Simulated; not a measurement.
**C2H5Al: atomisation energy**

How much energy holds C2H5Al together? Wanted for C2H5Al: an atomisation energy.

Program: the Python package of the program. Level of theory: r2SCAN0/cc-pVDZ. These are calculated values, not measurements.

## Step 1: The structure

Bond lengths: C1–C2 1.274 Å, C2–Al3 1.958 Å, C1–H4 1.034 Å, C1–H5 1.139 Å, C2–H6 1.101 Å, Al3–H7 1.658 Å, Al3–H8 1.545 Å. Angles: C1–C2–Al3 119.1°, C1–C2–H6 121.0°, Al3–C2–H6 119.9°, C2–C1–H4 123.7°, C2–C1–H5 120.3°, H4–C1–H5 115.9°, C2–Al3–H7 118.9°, C2–Al3–H8 122.4°, H7–Al3–H8 118.7°.

The script reads c2h5al.xyz:

```xyz
8

C    -1.03450    0.81710   -0.34820
C     0.13870    0.64990    0.12010
Al    0.86710   -1.16350    0.24280
H    -1.62840    0.04550   -0.69600
H    -1.47330    1.86450   -0.44140
H     0.74640    1.50840    0.44700
H     2.39890   -1.37220    0.84250
H     0.07710   -2.40690   -0.22260
```

## Step 2: The code

Input file tae_c2h5al.py:

```python
# -*- coding: utf-8 -*-
"""Atomisation energy of C2H5Al at the given geometry."""

from collections import Counter

import dft as az

BASIS = "cc-pVDZ"
XC = "R2SCAN0"


def energy_of(molecule, charge=0, unpaired=0):
    calc = molecule.calculation().basis(gaussian=BASIS).functional(XC)
    if charge:
        calc = calc.charge(charge)
    if unpaired:
        calc = calc.spin("collinear", total=unpaired)
    return calc.run(threads=1).report["free_energy_ev"]

system = az.Crystal.molecule_from_extxyz("c2h5al.xyz")

# unpaired electrons of the ground-state atoms
unpaired = {"C": 2, "Al": 1, "H": 1}
counts = Counter(site.symbol for site in system.cartesian_sites)
atom_energy = {s: energy_of(az.Crystal.molecule().atom(s, (0, 0, 0)), 0, unpaired[s]) for s in counts}
whole = energy_of(system, 0, 0)
for s, e in atom_energy.items():
    print(f"{s:2s} x{counts[s]}  {e:14.5f} eV")
print(f"C2H5Al: {whole:.5f} eV")
split = sum(counts[s] * e for s, e in atom_energy.items()) - whole
print(f"atomisation energy (no zero-point term): {96.485332 * split:.1f} kJ/mol, {split / sum(counts.values()):.3f} eV an atom")
```

## Step 3: The calls as engine input

The engine receives this input (first run):

```yaml
crystal:
  periodic: [false, false, false]
  atoms:
    - { symbol: C, position_ang: [0.0, 0.0, 0.0] }
basis:
  gaussian:
    orbitals: cc-pVDZ
hamiltonian:
  xc: r2scan0
magnetization:
  spin_polarized: true
  initial_magnetization: 2.0
```

## Step 4: Running it

Run with:

```
$ python tae_c2h5al.py
```

The program printed:

```text
C  x2     -1029.34840 eV
Al x1     -6594.02386 eV
H  x5       -13.58463 eV
C2H5Al: -8748.34141 eV
atomisation energy (no zero-point term): 2672.4 kJ/mol, 3.462 eV an atom
```

Run time: 2.1 s. Hardware: 1 thread of AMD EPYC 9R45 (Zen 5), shared host; peak memory 0.2 GiB.

## Step 5: Inputs of later runs

The engine's inputs for the other runs:

Run 2, against run 1:

```diff
@@ -4 +4 @@
-    - { symbol: C, position_ang: [0.0, 0.0, 0.0] }
+    - { symbol: Al, position_ang: [0.0, 0.0, 0.0] }
@@ -12 +12 @@
-  initial_magnetization: 2.0
+  initial_magnetization: 1.0
```

Run 3, against run 1:

```diff
@@ -4 +4 @@
-    - { symbol: C, position_ang: [0.0, 0.0, 0.0] }
+    - { symbol: H, position_ang: [0.0, 0.0, 0.0] }
@@ -12 +12 @@
-  initial_magnetization: 2.0
+  initial_magnetization: 1.0
```

Run 4, against run 1:

```diff
@@ -4 +4,8 @@
-    - { symbol: C, position_ang: [0.0, 0.0, 0.0] }
+    - { symbol: C, position_ang: [-1.0345, 0.8171, -0.3482] }
+    - { symbol: C, position_ang: [0.1387, 0.6499, 0.1201] }
+    - { symbol: Al, position_ang: [0.8671, -1.1635, 0.2428] }
+    - { symbol: H, position_ang: [-1.6284, 0.0455, -0.696] }
+    - { symbol: H, position_ang: [-1.4733, 1.8645, -0.4414] }
+    - { symbol: H, position_ang: [0.7464, 1.5084, 0.447] }
+    - { symbol: H, position_ang: [2.3989, -1.3722, 0.8425] }
+    - { symbol: H, position_ang: [0.0771, -2.4069, -0.2226] }
@@ -10,3 +16,0 @@
-magnetization:
-  spin_polarized: true
-  initial_magnetization: 2.0
```

Lines on the test bed's own set-up are left out of the output.

A comment line of the script is reworded here; the code is as run.

## Step 6: Run by run

One row for each of the 4 runs:

| run | system | unpaired or total moment | energy (eV) | <S²> | SCF cycles | CPU time (s) |
| --- | --- | --- | --- | --- | --- | --- |
| 1 | C | 2 | -1029.3484 | 2.00 | 11 | 0.18 |
| 2 | Al | 1 | -6594.0239 | 0.76 | 12 | 0.29 |
| 3 | H | 1 | -13.5846 | 0.75 | 6 | 0.12 |
| 4 | C2H5Al | not set | -8748.3414 | 0.00 | 14 | 1.1 |

Totals carry meaning only in balanced differences at one level of theory.

## Step 7: Results

```
                         quantity          value
atomisation energy, no zero point  2672.4 kJ/mol
                    runs compared              4
```

Zero-point motion and spin-orbit terms of the atoms are left out, and both would lower it. 2672.4 kJ/mol from the electronic energies, without the zero-point term. What to keep in mind:
- The geometry is a force-field or estimated start, not a minimum of this method, and the basis set is short of its limit. All parts are taken at fixed geometry, without zero-point energy.
- For Al to Cl the sets with a tight d function, cc-pV(X+d)Z, are usual.
